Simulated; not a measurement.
# CsPdCl3: one candidate structure

Aim: relax CsPdCl3 from this start, ilmenite type (R-3, No. 148), and see where it ends.

Method: DFT PBE, scalar-relativistic, plane waves, PAW.

1 further run of the same task is left out (set aside as unsound or not needed).

## Step 1: The system as given

The structure is trigonal, space group R-3 (No. 148). Conventional cell: a = 7.417 Å, b = 7.417 Å, c = 20.540 Å, α = 90.00°, β = 90.00°, γ = 120.00°. Cs (site symmetry 3) has 6 Cl at 2.73 to 3.04 Å as nearest neighbours. Pd (site symmetry 3) has 6 Cl at 3.03 to 3.21 Å as nearest neighbours. Cl (site symmetry 1) has 2 Cs at 2.73 to 3.04 Å and 2 Pd at 3.03 to 3.21 Å as nearest neighbours.

Structure file:

```xyz
10
Lattice="3.7083 2.1410 6.8467 -3.7083 2.1410 6.8467 0.0000 -4.2820 6.8467" Properties=species:S:1:pos:R:3 pbc="T T T"
Cs    0.0000    0.0000   17.5319
Cs    0.0000    0.0000    3.0081
Pd    0.0000    0.0000   13.2396
Pd    0.0000    0.0000    7.3003
Cl    2.7051   -0.1020    8.6641
Cl   -1.4409   -2.2916    8.6641
Cl   -1.2642    2.3937    8.6641
Cl   -2.7051    0.1020   11.8759
Cl    1.4409    2.2916   11.8759
Cl    1.2642   -2.3937   11.8759
```

## Step 2: Probe: one point at the start

The input, input.yaml:

```yaml
crystal:
  lattice:
    - [3.7083489834, 2.1410162838, 6.8466527847]
    - [-3.7083489834, 2.1410162838, 6.8466527847]
    - [0.0, -4.2820325675, 6.8466527847]
  atoms:
    - { symbol: Cs, position: [0.85355, 0.85355, 0.85355] }
    - { symbol: Cs, position: [0.14645, 0.14645, 0.14645] }
    - { symbol: Pd, position: [0.64458, 0.64458, 0.64458] }
    - { symbol: Pd, position: [0.35542, 0.35542, 0.35542] }
    - { symbol: Cl, position: [0.7786, 0.04915, 0.4377] }
    - { symbol: Cl, position: [0.04915, 0.4377, 0.7786] }
    - { symbol: Cl, position: [0.4377, 0.7786, 0.04915] }
    - { symbol: Cl, position: [0.2214, 0.95085, 0.5623] }
    - { symbol: Cl, position: [0.95085, 0.5623, 0.2214] }
    - { symbol: Cl, position: [0.5623, 0.2214, 0.95085] }
basis:
  ecutwfc: 420
kpoints:
  mp_grid: { grid: [3, 3, 3] }
hamiltonian:
  xc: pbe
scf:
  occupations: { method: gaussian, width: 0.1 }
  lower_state_search: "off"
output:
  forces: true
  stress: true
  eigenvalues: true
```

Command:

```sh
dft run input.yaml --threads 1 --pin off --max-ram 2560MiB --backend cpu --events-out ev --progress --plain --runs-dir out
```

The log of the run, shortened:

```text
[...]
SCF converged after 10 iterations
Free energy (F): -31764.722097 eV
[...]
E sigma→0 (E₀):  -31764.657857 eV
Entropy (-TS):   -0.128481 eV (-12.848 meV/atom)
Fermi energy:    2.434286 eV
[...]
--- Forces (eV/Å), atoms counted from 1 ---
  atom   1  Cs    -0.00000000    -0.00000000    -1.03740980
  atom   2  Cs     0.00000000     0.00000000     1.03740980
  atom   3  Pd     0.00000000     0.00000000     0.37148309
  atom   4  Pd    -0.00000000    -0.00000000    -0.37148309
  atom   5  Cl    -1.59242016    -1.46602245    -2.17000901
  atom   6  Cl    -0.47340261     2.11208754    -2.17000901
  atom   7  Cl     2.06582277    -0.64606509    -2.17000901
  atom   8  Cl     1.59242016     1.46602245     2.17000901
[...]
--- Stress (GPa, compression-positive) ---
        4.623940      -0.000001       0.000000
        0.000001       4.623940      -0.000000
        0.000000      -0.000000       1.931456
  P = ⅓ Tr σ = 3.7264 GPa (37.264 kbar)
--- Band table (eV; the first three rows and the last of 6) ---
[...]
```

It took 7.9 s on 1 thread of Arm Neoverse V2, shared host; peak memory 0.56 GiB.

From the probe: pressure 3.7 GPa, largest force 3.06 eV/Å, gap on this mesh none (metal). Stress or forces are large, so a loose relaxation on a coarse mesh comes first.

[end of part 1 of 3]
